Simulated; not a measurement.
# TeI3: a trial structure relaxed, part 2 of 3

Where does TeI3 go from the start given, Cu3Au (L1_2) type (Pm-3m, No. 221)?

DFT PBE, scalar-relativistic, plane waves, PAW. Earlier steps stand in the parts before.

### 3 Full relaxation (candidate A)

input.yaml reads:

```yaml
crystal:
  lattice:
    - [5.3919973224, 0.0, 0.0]
    - [0.0, 5.3919973224, 0.0]
    - [0.0, 0.0, 5.3919973224]
  atoms:
    - { symbol: Te, position: [0.0, 0.0, 0.0] }
    - { symbol: I, position: [0.0, 0.5, 0.5] }
    - { symbol: I, position: [0.5, 0.0, 0.5] }
    - { symbol: I, position: [0.5, 0.5, 0.0] }
basis:
  ecutwfc: 420
kpoints:
  mp_grid: { grid: [10, 10, 10] }
hamiltonian:
  xc: pbe
scf:
  occupations: { method: gaussian, width: 0.1 }
output:
  forces: true
  stress: true
  eigenvalues: true
  write_density: true
  write_potential: true
  elf: true
  volumetric_format: npy
relax:
  adjacent_minimum: "off"
  f_tol: 0.01
  max_steps: 80
  cell: { stress_tol: 0.05 }
```

Started as:

```bash
dft run input.yaml --threads 1 --pin off --max-ram 2560MiB --backend cpu --events-out ev --progress --plain --runs-dir out
```

What it wrote:

```text
Warning: RAYON_NUM_THREADS=1 ignored (pool sized by the plan → 1); use --threads N
Engine: dft, x86_64-unknown-linux-gnu
Pseudopotentials: kind: paw
Pseudopotential: Te, paw, valence charge 16, recommended cutoff 420 eV (normal), Te.paw
Pseudopotential: I, paw, valence charge 17, recommended cutoff 420 eV (normal), I.paw
Functional definition: PBE
  parameter kappa = 0.804
  parameter beta = 0.06672455060314922
  exchange = pbe_x(kappa = kappa, mu = beta*pi^2/3)
  correlation = pbe_c(beta = beta)
Crystal: 4 atoms, lattice volume = 156.765 Å³
Basis set: ecut = 420 eV, 3071 PW (Γ), exchange–correlation on 80×80×80 points (8 copies of the dense FFT grid, shifted against one another)
Bands: 41, of which v1, the nominal top of the filled ones, is band 34 counted from 1 (33 counted from 0)
Symmetry: 48 space group operations
Space group: Pm-3m (ITA 221), of the structure as read, at distance tolerance 5.4e-5 Å
k-points: 56 of 1000
Non-local potential: Te, projectors of the file, l = 0: 2, l = 1: 2, l = 2: 2, l = 3: 2
Non-local potential: I, projectors of the file, l = 0: 2, l = 1: 2, l = 2: 2, l = 3: 2
PAW form: soft (Blöchl's): semilocal exchange-correlation on the pseudo side does not see the compensation charge
PAW one-centre angular grid: Te, 590 points (default); XC on 64 Gauss nodes
PAW one-centre angular grid: I, 590 points (default); XC on 64 Gauss nodes
Initial density: superposition of atomic densities (neutral atoms: chi_scale 0, normalization atom), corrected by the library's trained network
Initial wavefunctions: pseudopotential atomic-orbital guess
Functional: x = pbe(κ = 0.804, μ = 0.2195149727645171), c = pbe(β = 0.06672455060314922)
SCF iter   1: F=—  HF=-29516.432786 eV  |F-HF|=—  |Δ(HF+E_count)|=         —  Δρ=2.26e-3  dr2=2.65e-2  ethr=1.77e-3  ⟨swp⟩=9.6  Hψ=10194  notcnv=0  defer=41
preconditioner: auto → LDOS  [metal: Δε(μ)=0.009 eV  Ē_g=9.420 eV  σ=0.100 eV  W_gap=0.05  n_scr=32 (ndim 8)  ℏωp=15.4 eV  f_vac=0.014  D(μ)=6.55/eV (n_scr^D=56)  β→1.0]
SCF iter   2: F=—  HF=-29516.429084 eV  |F-HF|=—  |Δ(HF+E_count)|=   3.70e-3  Δρ=1.02e-3  dr2=1.93e-3  ethr=3.95e-5  ⟨swp⟩=2.0  Hψ=3521  notcnv=0  defer=48
SCF iter   3: F=—  HF=-29516.428681 eV  |F-HF|=—  |Δ(HF+E_count)|=   4.04e-4  Δρ=2.56e-4  dr2=1.96e-4  ethr=2.88e-6  ⟨swp⟩=2.0  Hψ=3192  notcnv=0  defer=48
SCF iter   4: F=—  HF=-29516.428665 eV  |F-HF|=—  |Δ(HF+E_count)|=   1.56e-5  Δρ=5.34e-5  dr2=6.38e-6  ethr=2.93e-7  ⟨swp⟩=1.3  Hψ=2267  notcnv=0  defer=48
SCF iter   5: F=—  HF=-29516.428689 eV  |F-HF|=—  |Δ(HF+E_count)|=   2.41e-5  Δρ=1.34e-5  dr2=3.15e-7  ethr=9.53e-9  ⟨swp⟩=2.0  Hψ=3248  notcnv=0  defer=48
SCF iter   6: F=-29516.428689 eV  HF=-29516.428689 eV  |F-HF|=1.49e-9  |Δ(HF+E_count)|=   2.32e-8  Δρ=2.53e-6  dr2=1.42e-8  ethr=1.49e-10  ⟨swp⟩=18.1  Hψ=18100  notcnv=0
SCF 1 converged in 6 iterations: F = -29516.428689 eV  dr2 = 1.42e-8
relax step   1: F+E_penalty+E_count = -29516.42868912 eV  Δ(F+E_penalty+E_count) = +0.000e0 eV  max|allowed force component| = 2.952e-29 eV/Å  Δτ_max = 0.0000 Å  P = -3.294 GPa  Ω = 156.765 Å³  (6 SCF iters, dr2 threshold 1.00e-7 eV, accepted)
Crystal: 4 atoms, lattice volume = 142.254 Å³
Basis set: ecut = 420 eV, 2801 PW (Γ), exchange–correlation on 80×80×80 points (8 copies of the dense FFT grid, shifted against one another)
Initial density: handed on by an earlier stage of this run
Initial wavefunctions: those handed on with the density
iter 1 solved again at ethr=2.66e-4 eV; its pass at ethr=3.10e-3 eV (dr2=1.78e-1 eV) is discarded
SCF iter   1: F=—  HF=-29516.694856 eV  |F-HF|=—  |Δ(HF+E_count)|=         —  Δρ=5.22e-3  dr2=1.75e-1  ethr=2.66e-4  ⟨swp⟩=2.3  Hψ=12857  notcnv=0
preconditioner: auto → Kerker (q_TF=auto, 2.407 Å⁻¹)  [metal: Δε(μ)=0.027 eV  Ē_g=9.647 eV  σ=0.100 eV  W_gap=0.15  n_scr=26 (ndim 8)  ℏωp=16.2 eV  f_vac=0.003  D(μ)=5.69/eV (n_scr^D=32)]
SCF iter   2: F=—  HF=-29516.680123 eV  |F-HF|=—  |Δ(HF+E_count)|=   1.47e-2  Δρ=3.05e-3  dr2=5.98e-2  ethr=2.61e-4  ⟨swp⟩=1.0  Hψ=2296  notcnv=0
SCF iter   3: F=—  HF=-29516.672887 eV  |F-HF|=—  |Δ(HF+E_count)|=   7.24e-3  Δρ=3.44e-4  dr2=1.43e-4  ethr=8.92e-5  ⟨swp⟩=1.6  Hψ=2332  notcnv=0
SCF iter   4: F=—  HF=-29516.673382 eV  |F-HF|=—  |Δ(HF+E_count)|=   4.95e-4  Δρ=1.80e-4  dr2=1.01e-4  ethr=2.13e-7  ⟨swp⟩=2.9  Hψ=3619  notcnv=0
SCF iter   5: F=—  HF=-29516.673381 eV  |F-HF|=—  |Δ(HF+E_count)|=   1.18e-6  Δρ=4.73e-5  dr2=9.44e-6  ethr=1.51e-7  ⟨swp⟩=2.0  Hψ=2807  notcnv=0
SCF iter   6: F=—  HF=-29516.673383 eV  |F-HF|=—  |Δ(HF+E_count)|=   2.18e-6  Δρ=2.10e-5  dr2=2.14e-6  ethr=1.41e-8  ⟨swp⟩=2.1  Hψ=3139  notcnv=0
SCF iter   7: F=-29516.673384 eV  HF=-29516.673384 eV  |F-HF|=1.64e-8  |Δ(HF+E_count)|=   5.19e-7  Δρ=6.27e-6  dr2=1.24e-7  ethr=5.97e-10  ⟨swp⟩=12.5  Hψ=17585  notcnv=0
SCF 2 converged in 7 iterations: F = -29516.673384 eV  dr2 = 1.24e-7
relax step   2: F+E_penalty+E_count = -29516.67338367 eV  Δ(F+E_penalty+E_count) = -2.447e-1 eV  max|allowed force component| = 1.788e-29 eV/Å  Δτ_max = 0.0000 Å  P = -1.889 GPa  Ω = 142.254 Å³  energy of the carried Pulay correction = +1.671e-3 eV  (7 SCF iters, dr2 threshold 4.00e-7 eV, accepted)
Crystal: 4 atoms, lattice volume = 126.547 Å³
Basis set: ecut = 420 eV, 2517 PW (Γ), exchange–correlation on 80×80×80 points (8 copies of the dense FFT grid, shifted against one another)
iter 1 solved again at ethr=3.02e-4 eV; its pass at ethr=3.10e-3 eV (dr2=2.02e-1 eV) is discarded
SCF iter   1: F=—  HF=-29516.749942 eV  |F-HF|=—  |Δ(HF+E_count)|=         —  Δρ=6.07e-3  dr2=2.00e-1  ethr=3.02e-4  ⟨swp⟩=2.4  Hψ=13188  notcnv=0
preconditioner: auto → Kerker (q_TF=auto, 2.454 Å⁻¹)  [metal: Δε(μ)=0.009 eV  Ē_g=10.000 eV  σ=0.100 eV  W_gap=0.05  n_scr=26 (ndim 8)  ℏωp=17.2 eV  f_vac=0.000  D(μ)=4.79/eV (n_scr^D=32)]
SCF iter   2: F=—  HF=-29516.721641 eV  |F-HF|=—  |Δ(HF+E_count)|=   2.83e-2  Δρ=1.66e-3  dr2=1.57e-2  ethr=2.99e-4  ⟨swp⟩=2.2  Hψ=2574  notcnv=0
SCF iter   3: F=—  HF=-29516.720253 eV  |F-HF|=—  |Δ(HF+E_count)|=   1.39e-3  Δρ=6.35e-4  dr2=5.88e-4  ethr=2.34e-5  ⟨swp⟩=1.9  Hψ=2771  notcnv=0  defer=2
SCF iter   4: F=—  HF=-29516.720354 eV  |F-HF|=—  |Δ(HF+E_count)|=   1.01e-4  Δρ=2.22e-4  dr2=2.40e-4  ethr=8.77e-7  ⟨swp⟩=2.4  Hψ=3994  notcnv=0  defer=2
SCF iter   5: F=—  HF=-29516.720356 eV  |F-HF|=—  |Δ(HF+E_count)|=   1.61e-6  Δρ=1.49e-4  dr2=8.22e-5  ethr=3.58e-7  ⟨swp⟩=2.0  Hψ=3291  notcnv=0  defer=2
SCF iter   6: F=—  HF=-29516.720339 eV  |F-HF|=—  |Δ(HF+E_count)|=   1.71e-5  Δρ=3.89e-5  dr2=4.22e-6  ethr=1.23e-7  ⟨swp⟩=2.4  Hψ=3101  notcnv=0  defer=2
SCF iter   7: F=-29516.720339 eV  HF=-29516.720339 eV  |F-HF|=6.22e-8  |Δ(HF+E_count)|=   3.64e-7  Δρ=1.13e-5  dr2=3.20e-7  ethr=5.97e-10  ⟨swp⟩=12.1  Hψ=17899  notcnv=0
SCF 3 converged in 7 iterations: F = -29516.720339 eV  dr2 = 3.20e-7
relax step   3: F+E_penalty+E_count = -29516.72033936 eV  Δ(F+E_penalty+E_count) = -4.696e-2 eV  max|allowed force component| = 6.327e-30 eV/Å  Δτ_max = 0.0000 Å  P = +1.378 GPa  Ω = 126.547 Å³  energy of the carried Pulay correction = +3.674e-3 eV  (7 SCF iters, dr2 threshold 4.00e-7 eV, accepted)
[... 12 lines left out ...]
relax step   4: F+E_penalty+E_count = -29516.74124713 eV  Δ(F+E_penalty+E_count) = -2.091e-2 eV  max|allowed force component| = 3.961e-30 eV/Å  Δτ_max = 0.0000 Å  P = -0.080 GPa  Ω = 132.171 Å³  energy of the carried Pulay correction = +2.932e-3 eV  (7 SCF iters, dr2 threshold 4.00e-7 eV, accepted)
[... 11 lines left out ...]
relax step   5: F+E_penalty+E_count = -29516.74137861 eV  Δ(F+E_penalty+E_count) = -1.315e-4 eV  max|allowed force component| = 4.109e-30 eV/Å  Δτ_max = 0.0000 Å  P = -0.003 GPa  Ω = 131.834 Å³  energy of the carried Pulay correction = +2.976e-3 eV  (6 SCF iters, dr2 threshold 1.60e-8 eV, accepted)
Basis set: ecut = 420 eV, 2553 PW (Γ), exchange–correlation on 72×72×72 points (8 copies of the dense FFT grid, shifted against one another)
Initial wavefunctions: pseudopotential atomic-orbital guess (no wavefunctions were taken with the density)
iter 1 solved again at ethr=4.26e-7 eV; its pass at ethr=3.10e-3 eV (dr2=2.85e-4 eV) is discarded
SCF iter   1: F=—  HF=-29516.738553 eV  |F-HF|=—  |Δ(HF+E_count)|=         —  Δρ=1.29e-4  dr2=3.12e-6  ethr=4.26e-7  ⟨swp⟩=3.1  Hψ=16374  notcnv=0
preconditioner: auto → Kerker (q_TF=auto, 2.437 Å⁻¹)  [metal: Δε(μ)=0.012 eV  Ē_g=9.884 eV  σ=0.100 eV  W_gap=0.07  n_scr=26 (ndim 8)  ℏωp=16.8 eV  f_vac=0.001  D(μ)=4.85/eV (n_scr^D=32)]
SCF iter   2: F=—  HF=-29516.738534 eV  |F-HF|=—  |Δ(HF+E_count)|=   1.93e-5  Δρ=6.54e-5  dr2=8.07e-7  ethr=4.66e-9  ⟨swp⟩=2.0  Hψ=4128  notcnv=0
SCF iter   3: F=—  HF=-29516.738535 eV  |F-HF|=—  |Δ(HF+E_count)|=   1.66e-6  Δρ=1.27e-5  dr2=5.99e-8  ethr=1.20e-9  ⟨swp⟩=2.0  Hψ=4153  notcnv=0
SCF iter   4: F=—  HF=-29516.738535 eV  |F-HF|=—  |Δ(HF+E_count)|=   6.05e-8  Δρ=9.78e-7  dr2=7.51e-10  ethr=8.95e-11  ⟨swp⟩=2.0  Hψ=3044  notcnv=0
iter 5 did not close the SCF: its close was put off for the readings that it lacked (scf_convergence_deferred on its scf_iter line)
SCF iter   5: F=-29516.738535 eV  HF=-29516.738535 eV  |F-HF|=1.09e-11  |Δ(HF+E_count)|=  1.06e-10  Δρ=1.96e-7  dr2=3.69e-11  ethr=1.12e-12  ⟨swp⟩=2.1  Hψ=3407  notcnv=0
SCF iter   6: F=-29516.738535 eV  HF=-29516.738535 eV  |F-HF|=0.00e0  |Δ(HF+E_count)|=  1.82e-11  Δρ=6.43e-8  dr2=8.06e-12  ethr=1.00e-12  ⟨swp⟩=8.8  Hψ=12437  notcnv=0
SCF 6 converged in 6 iterations: F = -29516.738535 eV  dr2 = 8.06e-12
relax step   6: F+E_penalty+E_count = -29516.73853550 eV  Δ(F+E_penalty+E_count) = +2.843e-3 eV  max|allowed force component| = 2.035e-29 eV/Å  Δτ_max = 0.0000 Å  P = -0.011 GPa  Ω = 131.834 Å³  stress off target by 1.06e-2 GPa  SCF on the basis re-selected at this cell (its energy is not comparable with the rows above)  (6 SCF iters)
basis re-selected at this cell: Δ(F+E_penalty+E_count) = +2.843e-3 eV, ΔP = -0.007 GPa vs the last step (what re-selecting the basis moved, of the pressure what is left beyond the Pulay correction that the steps carried, after the strain that the cell walked since its last selection, with what the two solves' SCF thresholds leave and, on support functions, any second-order correction that the steps lacked; it is no measure of the basis error at this ecutwfc). The dense FFT grid was sized anew with the basis: this SCF ran on 36×36×36 points, the steps before it on 40×40×40, so part of this shift can come from that change (see relax.cell in the input reference). This SCF's stress stands 1.06e-2 GPa from its target on what of the cell is left free (relax.cell.stress_tol is 5.00e-2 GPa) and its largest allowed force component is 2.03e-29 eV/Å (relax.f_tol is 1.00e-2 eV/Å): within both
SCF converged after 6 iterations
Free energy (F): -29516.738535 eV
Harris-Foulkes:  -29516.738535 eV  (|F-HF|=0.00e0)
Internal energy: -29516.714268 eV  (E = F + TS)
E sigma→0 (E₀):  -29516.726402 eV
Entropy (-TS):   -0.024267 eV (-6.067 meV/atom)
Fermi energy:    8.423712 eV
--- Per-component energies (eV) ---
  E_band       = -1289.879447
  E_kinetic    = 744.254592
  E_local      = -6220.958935  (includes V_loc(G=0)·N_el)
  E_nonlocal   = -587.763224
  E_hartree    = 3440.039709
  E_xc         = -506.785215
  E_vxc        = -487.586173  (∫ρ·V_xc dr)
  E_paw        = -19104.273558  (= ΣΔE_a)
  E_vpaw       = -1617.904931  (= ΣTr[D̂ρ^β])
  E_aug_tail   = -0.000153  (compensation charges beyond the density's cutoff)
  E_ewald      = -7281.227485
  E_smearing   = -0.024267  (= −TS)
  E_closure    = -0.000000  (closes the sum)
  Σ components = -29516.738535   (vs F -29516.738535, Δ=0.00e0)
--- Forces (eV/Å), atoms counted from 1 ---
  atom   1  Te    -0.00000000    -0.00000000    -0.00000000
  atom   2  I     -0.00000000     0.00000000    -0.00000000
  atom   3  I     -0.00000000     0.00000000    -0.00000000
  atom   4  I      0.00000000    -0.00000000     0.00000000
  max |Σ_I F_I| component: 2.38e-29 eV/Å
--- Stress (GPa, compression-positive) ---
       -0.010581       0.000000      -0.000000
        0.000000      -0.010581      -0.000000
       -0.000000      -0.000000      -0.010581
  P = ⅓ Tr σ = -0.0106 GPa (-0.106 kbar)
--- Band table (eV; the first three rows and the last of 56) ---
  k-point 0: bands = ["-36.5004", "-36.5004", "-36.4968", "-36.4968", "-36.4968", "-36.4957", "-36.4717", "-36.4717", "-36.4717", "-36.4623", "-36.4623", "-36.4623", "-36.4583", "-36.4540", "-36.4540", "-28.6887", "-28.6887", "-28.6874", "-28.6874", "-28.6874", "-5.2520", "-3.1890", "-3.1890", "-1.6371", "3.9523", "3.9523", "3.9523", "7.0441", "7.0441", "7.0441", "7.5151", "7.5151", "7.5151", "9.9008", "9.9008", "9.9008", "12.7698", "12.7698", "13.0813", "13.6582", "13.6582"]
  k-point 1: bands = ["-36.5004", "-36.5003", "-36.4968", "-36.4968", "-36.4967", "-36.4958", "-36.4717", "-36.4714", "-36.4714", "-36.4625", "-36.4625", "-36.4623", "-36.4582", "-36.4541", "-36.4540", "-28.6887", "-28.6887", "-28.6874", "-28.6874", "-28.6874", "-5.2131", "-3.2444", "-3.1857", "-1.6683", "4.0041", "4.0041", "4.0977", "6.9680", "6.9750", "6.9750", "7.4283", "7.4778", "7.4778", "9.6808", "9.8062", "9.8062", "12.9127", "12.9833", "13.2728", "13.7100", "13.9147"]
  k-point 2: bands = ["-36.5004", "-36.5000", "-36.4968", "-36.4968", "-36.4967", "-36.4961", "-36.4717", "-36.4708", "-36.4708", "-36.4632", "-36.4632", "-36.4623", "-36.4579", "-36.4544", "-36.4540", "-28.6887", "-28.6887", "-28.6874", "-28.6874", "-28.6874", "-5.0985", "-3.4078", "-3.1772", "-1.7369", "4.1582", "4.1582", "4.5032", "6.6777", "6.6777", "6.7836", "7.2196", "7.5159", "7.5159", "9.1168", "9.5522", "9.5522", "13.2707", "13.5716", "13.8541", "13.8654", "14.6172"]
  k-point 55: bands = ["-36.4991", "-36.4991", "-36.4991", "-36.4982", "-36.4960", "-36.4960", "-36.4680", "-36.4680", "-36.4680", "-36.4659", "-36.4659", "-36.4659", "-36.4551", "-36.4551", "-36.4551", "-28.6885", "-28.6885", "-28.6874", "-28.6874", "-28.6874", "-3.7874", "-3.7874", "-3.7874", "-2.0799", "3.4281", "3.4281", "3.4281", "3.4301", "8.6419", "8.6419", "8.6419", "8.7372", "8.7372", "9.4966", "9.4966", "9.4966", "14.8898", "14.8898", "14.8898", "15.2664", "17.4346"]
--- Relaxed structure (5 steps of the walk, 5 accepted, 1 SCFs on fresh bases) ---
  F+E_penalty+E_count = -29516.73853550 eV   max|allowed force component| = 2.035e-29 eV/Å   (the final SCF, on the basis selected at the relaxed cell)
  cell:  # Å, volume = 131.8340 Å³
    - [5.0895080569253315, -1.5086451231033349e-33, -2.5679065925163142e-33]
    - [2.600005424922768e-33, 5.0895080569253315, 0.0]
    - [-5.135813185032628e-34, 0.0, 5.0895080569253315]
  atoms:
    - { symbol: Te, position: [6.402371788945235e-46, -1.4882626273138015e-36, 1.4882626273692976e-36] }
    - { symbol: I, position: [-1.9351885606951533e-46, 0.5, 0.5] }
    - { symbol: I, position: [0.5, -1.4882626274653923e-36, 0.5] }
    - { symbol: I, position: [0.5, 0.5, 2.433284992067935e-47] }
```

It took 87 s on 1 thread of Intel Xeon 6975P-C (Granite Rapids), shared host; peak memory 0.6 GiB.

Relaxation path:

```csv
step,energy from step 1 (eV/cell),largest force component (eV/Å),pressure (GPa),volume (Å³)
1,0.0000,0.0000,-3.29,156.76
2,-0.2447,0.0000,-1.89,142.25
3,-0.2916,0.0000,1.38,126.55
4,-0.3126,0.0000,-0.08,132.17
5,-0.3127,0.0000,0.00,131.83
6,-0.3098,0.0000,-0.01,131.83
```

Step 1 is the start. Step 6 repeats the geometry before it on a plane-wave basis chosen anew for that cell, so its energy need not be comparable with the rows above.

|  | before | after | change |
| --- | --- | --- | --- |
| a (Å) | 5.392 | 5.090 | -5.6 % |
| b (Å) | 5.392 | 5.090 | -5.6 % |
| c (Å) | 5.392 | 5.090 | -5.6 % |
| volume (Å³/atom) | 39.19 | 32.96 | -15.9 % |
| shortest distance (Å) | 3.813 | 3.599 | -5.6 % |
| space group (0.01 Å) | Pm-3m | Pm-3m | same |

Forces and stress were held to the start's 48 operations: a distortion of lower symmetry was not tested.

Density in a lattice plane of the grid's cell (edges 5.09 and 5.09 Å, at 1.000 of the third edge), which holds Te and I.

Ten even steps from ' ' (0.03 e/Å³) to '@' (19.03 e/Å³):
```
##++--..                                  ..--++
--::..                                      ..::
                                                
                                                
                                                
                                                
                                                
                    ..::--::..                  
                  ..--**##**--..                
                  ..++%%@@%%++..                
                  ..--**##**--..                
                    ..::--::..                  
                                                
                                                
                                                
                                                
                                                
--::..                                      ..::
##++--..                                  ..--++
@@##==..                                  ..==##
```
Columns run along the first of these edges and rows up along the second, over one cell in 24 and 20 even steps from the bottom left corner. Atoms in the plane (fractional): Te at (0.00, 0.00), I at (0.50, 0.50).

ELF in the same plane.

Ten even steps from ' ' (0.01) to '@' (0.76):
```
    ..==**####++--..          ..--++####**==..  
..::==++**##**==::..          ..::==**##**++==::
++++****####++--......::::::......--++####****++
**########++--::::--++******++--::::--++########
######**==----==++##%%%%%%%%%%##++==----==**####
++++==--::::==**%%%%%%%%%%%%%%%%%%**==::::--==++
::::....::--**%%%%%%%%######%%%%%%%%**--::....::
      ..::++%%%%%%##**++==++**##%%%%%%++::..    
      ..--**%%%%%%**==::--::==**%%%%%%**--..    
      ..--**%%%%%%**----@@----**%%%%%%**--..    
      ..--**%%%%%%**==::--::==**%%%%%%**--..    
      ..::++%%%%%%##**++==++**##%%%%%%++::..    
::::....::--**%%%%%%%%######%%%%%%%%**--::....::
++++==--::::==**%%%%%%%%%%%%%%%%%%**==::::--==++
######**==----==++##%%%%%%%%%%##++==----==**####
**########++--::::--++******++--::::--++########
++++****####++--......::::::......--++####****++
..::==++**##**==::..          ..::==**##**++==::
    ..==**####++--..          ..--++####**==..  
==    --**####**--..          ..--**####**--    
```
Columns run along the first of these edges and rows up along the second, over one cell in 24 and 20 even steps from the bottom left corner. Atoms in the plane (fractional): Te at (0.00, 0.00), I at (0.50, 0.50).

Both are smooth fields of the valence electrons: close to the nuclei they are not physical.

The highest ELF values outside the cores: 0.72 beside I, off the lines to its neighbours, 1.2 Å from I; 0.59 beside Te, off the lines to its neighbours, 1.3 Å from Te.

### 4 Changing settings: mp_grid.grid [3, 3, 3], occupations.method tetrahedron_uncorrected, width left out

input.yaml reads:

```yaml
crystal:
  lattice:
    - [5.0895080569, 0.0, 0.0]
    - [0.0, 5.0895080569, 0.0]
    - [0.0, 0.0, 5.0895080569]
  atoms:
    - { symbol: Te, position: [0.0, 0.0, 0.0] }
    - { symbol: I, position: [0.0, 0.5, 0.5] }
    - { symbol: I, position: [0.5, 0.0, 0.5] }
    - { symbol: I, position: [0.5, 0.5, 0.0] }
basis:
  ecutwfc: 420
kpoints:
  mp_grid: { grid: [3, 3, 3] }
hamiltonian:
  xc: pbe
scf:
  occupations: { method: tetrahedron_uncorrected }
output:
  forces: true
  eigenvalues: true
  stress: true
```

Started as:

```bash
dft run input.yaml --threads 1 --pin off --max-ram 2560MiB --backend cpu --events-out ev --progress --plain --runs-dir out
```

What it wrote, cut to the lines that bear on the results:

```text
Warning: RAYON_NUM_THREADS=1 ignored (pool sized by the plan → 1); use --threads N
band count auto-derived: 43 (N_el = 67.0; filled up to band 34; 41 by the electrons, moments and atoms)
[...]
Pseudopotentials: kind: paw
Pseudopotential: Te, paw, valence charge 16, recommended cutoff 420 eV (normal), Te.paw
Pseudopotential: I, paw, valence charge 17, recommended cutoff 420 eV (normal), I.paw
Functional definition: PBE
[...]
Crystal: 4 atoms, lattice volume = 131.834 Å³
[...]
Fermi energy:    8.304458 eV
[...]
--- Forces (eV/Å), atoms counted from 1 ---
  atom   1  Te    -0.00000000    -0.00000000     0.00000000
  atom   2  I      0.00000000     0.00000000     0.00000000
  atom   3  I      0.00000000    -0.00000000     0.00000000
  atom   4  I      0.00000000    -0.00000000     0.00000000
[...]
--- Stress (GPa, compression-positive) ---
        0.913084      -0.000000      -0.000000
        0.000000       0.913084       0.000000
        0.000000       0.000000       0.913084
  P = ⅓ Tr σ = 0.9131 GPa (9.131 kbar)
--- Band table (eV) ---
[...]
```

It took 1.8 s on 1 thread of Intel Xeon 6975P-C (Granite Rapids), shared host; peak memory 0.36 GiB.

```
    run     ending         energy change  pressure (GPa)  gap (eV)  force (eV/Å)  cycles   time
 step 3  converged                     0             0.0      0.00          0.00       -   87 s
variant  converged  +87.0 meV/atom (σ→0)             0.9      0.00          0.00       8  1.8 s
```

Changing the k-point mesh and smearing moves the energy by +87.0 meV/atom (σ→0 values), and the pressure goes from 0.0 to 0.9 GPa. More than one kind of setting changed, and this run alone doesn't tell their shares apart. The variant is not converged in its settings.

[end of part 2 of 3]
